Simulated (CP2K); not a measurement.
# BPH3ClO (SMILES OB(P)Cl) at PM6

What is the vertical ionisation energy of BPH3ClO at PM6? 

The results are computed with CP2K 2026.2.

4 further runs of the same task are left out: 4 set aside as unsound or not needed.

**1. Starting point**

The species is BPH3ClO (7 atoms), meant as a singlet with charge 0. As SMILES, `OB(P)Cl`. The coordinates come from a GFN2-xTB relaxation. This is one conformer, not always the lowest.

Bond lengths: O1–B2 1.325 Å, B2–P3 1.914 Å, B2–Cl4 1.747 Å, O1–H5 0.961 Å, P3–H6 1.381 Å, P3–H7 1.383 Å. Angles: O1–B2–P3 118.1°, O1–B2–Cl4 121.1°, P3–B2–Cl4 120.5°, B2–O1–H5 120.1°, B2–P3–H6 96.0°, B2–P3–H7 97.0°, H6–P3–H7 94.6°.

**2. The energy at PM6**

File molecule.pdb:

```
HETATM    1 O    MOL A   1      -0.620   1.317  -0.310  1.00  0.00           O
HETATM    2 B    MOL A   1      -0.360   0.018  -0.349  1.00  0.00           B
HETATM    3 P    MOL A   1       0.308  -0.817   1.238  1.00  0.00           P
HETATM    4 Cl   MOL A   1      -0.748  -0.939  -1.758  1.00  0.00          CL
HETATM    5 H    MOL A   1      -1.031   1.749  -1.064  1.00  0.00           H
HETATM    6 H    MOL A   1       1.138   0.222   1.610  1.00  0.00           H
HETATM    7 H    MOL A   1       1.312  -1.550   0.633  1.00  0.00           H
END
```

File mol.inp:

```
&GLOBAL
  PROJECT mol
  RUN_TYPE ENERGY
  PRINT_LEVEL MEDIUM
&END GLOBAL

&FORCE_EVAL
  METHOD QS
  &DFT
    &QS
      METHOD PM6
      EPS_DEFAULT 1.0E-10
      &SE
        &COULOMB
          CUTOFF [angstrom] 50
          RC_RANGE [angstrom] 0
        &END COULOMB
        &EXCHANGE
          CUTOFF [angstrom] 50
          RC_RANGE [angstrom] 0
        &END EXCHANGE
      &END SE
    &END QS
    &POISSON
      PERIODIC NONE
      POISSON_SOLVER ANALYTIC
    &END POISSON
    &SCF
      SCF_GUESS ATOMIC
      EPS_SCF 1.0E-06
      MAX_SCF 30
      &OT
        MINIMIZER CG
        PRECONDITIONER FULL_SINGLE_INVERSE
      &END OT
      &OUTER_SCF
        EPS_SCF 1.0E-06
        MAX_SCF 5
      &END OUTER_SCF
    &END SCF
    &PRINT
      &MOMENTS
        PERIODIC F
        REFERENCE COM
        MAX_MOMENT 1
      &END MOMENTS
      &MO_CUBES
        NLUMO 5
        NHOMO -1
        WRITE_CUBE F
      &END MO_CUBES
      &HIRSHFELD OFF
      &END HIRSHFELD
    &END PRINT
  &END DFT
  &SUBSYS
    &CELL
      ABC 12.3 13.3 13.4
      PERIODIC NONE
    &END CELL
    &TOPOLOGY
      COORD_FILE_NAME molecule.pdb
      COORD_FILE_FORMAT PDB
      CONN_FILE_FORMAT OFF
      &CENTER_COORDINATES
      &END CENTER_COORDINATES
    &END TOPOLOGY
  &END SUBSYS
&END FORCE_EVAL
```

Started as:

```
OMP_NUM_THREADS=1 cp2k.psmp mol.inp > mol.out
```

The program printed:

```text
CP2K| version string:                                       CP2K version 2026.2
[...]
 GLOBAL| Method name                                                        CP2K
[...]
 GLOBAL| Run type                                                         ENERGY
[...]
                             - Atoms:                                          7
[...]
                             - Spherical basis functions:                     29
[...]
 Number of electrons:                                                         24
[...]
     1 OT CG       0.80E-01    0.0     0.27943973       -25.0708035824 -2.51E+01
[...]
     9 OT CG       0.30E+00    0.0     0.00000063       -28.8902721686 -1.20E-10
  *** SCF run converged in     9 steps ***
  Core-core repulsion energy [eV]:                           1219.70416004728986
  Core Hamiltonian energy [eV]:                             -1279.36416012483528
  Two-electron integral energy [eV]:                        -1452.96857124562302
  Electronic energy [eV]:                                   -2005.84844574764679
  Total energy [eV]:                                         -786.14428570035693
  Atomic reference energy [eV]:                               782.76153547907131
  Heat of formation [kcal/mol]:                               -78.00807946188863
[...]
 SE_DIPOLE| Moment [Debye]         -1.21864176      -1.61843561       0.83230364
 SE_DIPOLE| Derivative [a.u.]       0.00000000       0.00000000       0.00000000
 *** WARNING in qs_scf_post_se.F:140 :: Printing of MO cube files not ***
 *** implemented for Semi-Empirical method.                           ***
 ENERGY| Total FORCE_EVAL ( QS ) energy [hartree]            -28.890272168607247
[...]
```

It took 0.66 s on 1 thread of Arm Neoverse V1, shared host.

**3. The doublet cation at the same level**

molecule.pdb is that of step 2.

File molecule.inp:

```
&GLOBAL
    PROJECT_NAME molecule
    RUN_TYPE ENERGY
    PRINT_LEVEL MEDIUM
&END

&FORCE_EVAL
    METHOD QUICKSTEP
    &DFT
        CHARGE 1
        MULTIPLICITY 2
        SPIN_POLARIZED T
        &QS
            METHOD PM6
            EPS_DEFAULT 1.0E-10
            &SE
                &COULOMB
                    CUTOFF [angstrom] 50
                    RC_RANGE [angstrom] 0
                &END
                &EXCHANGE
                    CUTOFF [angstrom] 50
                    RC_RANGE [angstrom] 0
                &END
            &END
        &END
        ! isolated system
        &POISSON
            PERIODIC NONE
            POISSON_SOLVER ANALYTIC
        &END
        ! SCF settings
        &SCF
            SCF_GUESS ATOMIC
            EPS_SCF 1.0E-06
            MAX_SCF 150
            &DIAGONALIZATION
                ALGORITHM STANDARD
            &END
            &MIXING
                METHOD DIRECT_P_MIXING
                ALPHA 0.4
            &END
        &END
        ! extra output
        &PRINT
            &MOMENTS
                PERIODIC F
                REFERENCE COM
                MAX_MOMENT 1
            &END
            &MO ON
                ENERGIES T
                OCCUPATION_NUMBERS T
                NDIGITS 6
                &EACH
                    QS_SCF 0
                &END
                ADD_LAST NUMERIC
            &END
            &HIRSHFELD OFF
            &END
        &END
    &END
    ! atoms, cell and kinds
    &SUBSYS
        &CELL
            ABC [angstrom] 12.3 13.3 13.4
            PERIODIC NONE
        &END
        &TOPOLOGY
            COORD_FILE_NAME molecule.pdb
            COORD_FILE_FORMAT PDB
            CONN_FILE_FORMAT OFF
            &CENTER_COORDINATES
            &END
        &END
    &END
&END
```

Started as:

```
OMP_NUM_THREADS=1 cp2k.psmp molecule.inp > molecule.out
```

The program printed:

```text
CP2K| version string:                                       CP2K version 2026.2
[...]
 GLOBAL| Method name                                                        CP2K
[...]
 GLOBAL| Run type                                                         ENERGY
[...]
                             - Atoms:                                          7
[...]
                             - Spherical basis functions:                     29
[...]
 Number of electrons:                                                         12
[...]
     1 P_Mix/Diag. 0.40E+00    0.0     0.35031681       -25.3554034375 -2.54E+01
[...]
    18 DIIS/Diag.  0.15E-06    0.0     0.00000089       -28.5343477242 -8.05E-11
  *** SCF run converged in    18 steps ***
  Core-core repulsion energy [eV]:                           1219.70416004728986
  Core Hamiltonian energy [eV]:                             -1240.84416184654788
  Two-electron integral energy [eV]:                        -1510.63817443832272
  Electronic energy [eV]:                                   -1996.16324906570958
  Total energy [eV]:                                         -776.45908901841949
  Atomic reference energy [eV]:                               782.76153547907131
  Heat of formation [kcal/mol]:                               145.33787957893608
[...]
 SE_DIPOLE| Moment [Debye]         -2.44297482       0.28711661      -4.64229894
 SE_DIPOLE| Derivative [a.u.]       0.00000000       0.00000000       0.00000000
 ENERGY| Total FORCE_EVAL ( QS ) energy [hartree]            -28.534347724154422
[...]
```

Run time: 0.3 s. Hardware: 1 thread of Arm Neoverse V1, shared host.

**4. What came out**

Level: PM6.

```
                                          quantity           value
                     singlet BPH3ClO: total energy    -28.89027 Eh
                    singlet BPH3ClO: dipole moment          2.19 D
                singlet BPH3ClO: heat of formation  -78.0 kcal/mol
                      doublet cation: total energy    -28.53435 Eh
doublet cation: HOMO energy (highest over α and β)       -15.86 eV
                 doublet cation: heat of formation  145.3 kcal/mol
vertical ionisation energy (to the doublet cation)        9.685 eV
```

In words: The vertical ionisation energy comes to 9.69 eV (934 kJ/mol).
